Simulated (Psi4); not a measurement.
# PBE/def2-SVP (core potential) run of HgCl2 (SMILES [Cl][Hg][Cl])

Aim: the energy change on altering one bond length of HgCl2 at PBE/def2-SVP (core potential), from 2 runs. 

The results are computed with Psi4 1.11.

4 further runs of the same task are left out: 3 that didn't finish, 1 set aside as unsound or not needed.

### 1 The structure to begin with

The species is HgCl2 (3 atoms), meant as a singlet with charge 0. As SMILES, `[Cl][Hg][Cl]`. Geometry: a GFN2-xTB relaxation, a rough one for these elements and not checked as a minimum.

Bond lengths: Hg1–Cl2 2.300 Å, Hg1–Cl3 2.303 Å. Angles: Cl2–Hg1–Cl3 179.5°.

### 2 Energy and gradient at PBE/def2-SVP (core potential)

Input file cl2hg.inp:

```
memory 1.6 GB

molecule mol {
  0 1
  Hg    -0.006080    -0.003510     0.000820
  Cl    -0.014700    -0.020320     2.301100
  Cl     0.020780     0.023830    -2.301920
  symmetry c1
  no_reorient
  no_com
}

set globals {
  basis                def2-SVP
  reference            rks
  puream               true
  e_convergence        1e-09
  d_convergence        1e-08
  scf_type             pk
  dft_radial_points    99
  dft_spherical_points 590
}

E = gradient('pbe')
```

Command:

```sh
$ psi4 cl2hg.inp cl2hg.out -n 1
```

cl2hg.out:

```text
[...]
    !!!  WARNING: ECP capability is in beta. Please check occupations closely.  !!!
[...]
  Running in c1 symmetry.
[...]
  Nuclear repulsion =  189.558138752732049
[...]
  Multiplicity = 1
[...]
  Nalpha       = 27
  Nbeta        = 27
[...]
    Number of basis functions: 68
[...]
   @RKS iter   1: -1073.24813728725758   -7.08064e-01   5.02765e-03 DIIS/ADIIS
[...]
   @RKS iter  11: -1073.31031914575760    2.27374e-13   2.14068e-09 DIIS
[...]
    Orbital Energies [Eh]
    ---------------------
    Doubly Occupied:
       1A   -100.642690     2A   -100.642425     3A     -9.176262
       4A     -9.175967     5A     -7.006683     6A     -7.006404
       7A     -6.996610     8A     -6.996610     9A     -6.996330
      10A     -6.996330    11A     -4.374500    12A     -2.555966
      13A     -2.543781    14A     -2.543781    15A     -0.748221
      16A     -0.729155    17A     -0.489108    18A     -0.470152
      19A     -0.470151    20A     -0.450328    21A     -0.450328
      22A     -0.362505    23A     -0.329394    24A     -0.288600
      25A     -0.288600    26A     -0.267859    27A     -0.267858
[...]
  @RKS Final Energy: -1073.31031914575760
   => Energetics <=
    Nuclear Repulsion Energy =            189.5581387527320487
    One-Electron Energy =               -1917.7790798328303481
    Two-Electron Energy =                 724.9955032594862132
    DFT Exchange-Correlation Energy =     -70.0848813251454175
    Empirical Dispersion Energy =           0.0000000000000000
    VV10 Nonlocal Energy =                  0.0000000000000000
    Total Energy =                      -1073.3103191457576031
[...]
 Multipole Moments:
 ------------------------------------------------------------------------------------
     Multipole            Electronic (a.u.)      Nuclear  (a.u.)        Total (a.u.)
 ------------------------------------------------------------------------------------
 L = 1.  Multiply by 2.5417464519 to convert [e a0] to [Debye]
 Dipole X            :          0.0272826           -0.0344686           -0.0071860
 Dipole Y            :          0.0157363           -0.0198988           -0.0041625
 Dipole Z            :         -0.0009666            0.0046487            0.0036822
 Magnitude           :                                                    0.0090842
[...]
  -Total Gradient:
     Atom            X                  Y                   Z
    ------   -----------------  -----------------  -----------------
       1       -0.000310389822    -0.000182807291     0.000744873743
       2        0.000156447361     0.000093057316    -0.000553429762
       3        0.000156412455     0.000091176114    -0.000191816725
[...]
```

Run time: 6.6 s. Hardware: 1 thread of Intel Xeon Platinum 8559C (Emerald Rapids), shared host; peak memory 0.49 GiB.

### 3 The distorted shape: the energy at PBE/def2-SVP (core potential)

Input file cl2hg.dat:

```
memory 1600 mb

molecule {
  0 1
  Hg    -0.003494     0.001533    -0.689299
  Cl    -0.014700    -0.020320     2.301100
  Cl     0.023366     0.028873    -2.992039
  symmetry c1
}

set {
  puream true
  e_convergence 1e-09
  d_convergence 1e-08
  scf_type pk
  dft_radial_points 99
  dft_spherical_points 590
}

result, w = energy('pbe/def2-SVP', return_wfn=True)
print_variables()
```

Command:

```sh
$ psi4 -n 1 cl2hg.dat cl2hg.out
```

cl2hg.out:

```text
[...]
    !!!  WARNING: ECP capability is in beta. Please check occupations closely.  !!!
[...]
  Running in c1 symmetry.
[...]
  Nuclear repulsion =  167.176777731158239
[...]
  Multiplicity = 1
[...]
  Nalpha       = 27
  Nbeta        = 27
[...]
    Number of basis functions: 68
[...]
   @RKS iter   1: -1073.14700393452040   -8.58825e-01   6.01196e-03 ADIIS/DIIS
[...]
   @RKS iter  14: -1073.26020502513074    4.54747e-13   5.15068e-10 DIIS
[...]
    Orbital Energies [Eh]
    ---------------------
    Doubly Occupied:
       1A   -100.664702     2A   -100.613521     3A     -9.198140
       4A     -9.144224     5A     -7.029387     6A     -7.018137
       7A     -7.018137     8A     -6.976603     9A     -6.964213
      10A     -6.964213    11A     -4.379149    12A     -2.557730
      13A     -2.550093    14A     -2.550093    15A     -0.757862
      16A     -0.681700    17A     -0.485167    18A     -0.469907
      19A     -0.469907    20A     -0.458346    21A     -0.458346
      22A     -0.369941    23A     -0.295802    24A     -0.295800
      25A     -0.292537    26A     -0.241709    27A     -0.241709
[...]
  @RKS Final Energy: -1073.26020502513074
   => Energetics <=
    Nuclear Repulsion Energy =            167.1767777311582392
    One-Electron Energy =               -1873.1961430872081564
    Two-Electron Energy =                 702.7760633554574952
    DFT Exchange-Correlation Energy =     -70.0169030245383510
    Empirical Dispersion Energy =           0.0000000000000000
    VV10 Nonlocal Energy =                  0.0000000000000000
    Total Energy =                      -1073.2602050251307446
[...]
 Multipole Moments:
 ------------------------------------------------------------------------------------
     Multipole            Electronic (a.u.)      Nuclear  (a.u.)        Total (a.u.)
 ------------------------------------------------------------------------------------
 L = 1.  Multiply by 2.5417464519 to convert [e a0] to [Debye]
 Dipole X            :          0.3111942           -0.3097663            0.0014279
 Dipole Y            :        -13.8778012           13.0668818           -0.8109194
 Dipole Z            :          0.0000000           -0.0000000            0.0000000
 Magnitude           :                                                    0.8109206
[...]
```

Wall time 5.4 s (1 thread of Intel Xeon Platinum 8559C (Emerald Rapids), shared host); peak memory 0.48 GiB.

### 4 What came out

At PBE/def2-SVP (core potential):

| quantity | value |
| --- | --- |
| first shape: total energy | -1073.31032 Eh |
| first shape: dipole moment | 0.02 D |
| first shape: HOMO energy | -7.29 eV |
| first shape: LUMO energy | -3.42 eV |
| first shape: HOMO–LUMO gap | 3.87 eV |
| first shape: largest force on an atom | 0.043 eV/Å |
| distorted shape: total energy | -1073.26021 Eh |
| distorted shape: dipole moment | 2.06 D |
| distorted shape: HOMO energy | -6.58 eV |
| distorted shape: LUMO energy | -5.28 eV |
| distorted shape: HOMO–LUMO gap | 1.30 eV |
| energy change with the Hg1–Cl2 bond stretched from 2.300 to 2.990 Å | 1.364 eV |

With the Hg1–Cl2 bond stretched from 2.300 to 2.990 Å the energy rises by 1.36 eV (31 kcal/mol). The first shape isn't relaxed at this level, so the change isn't measured from a minimum.
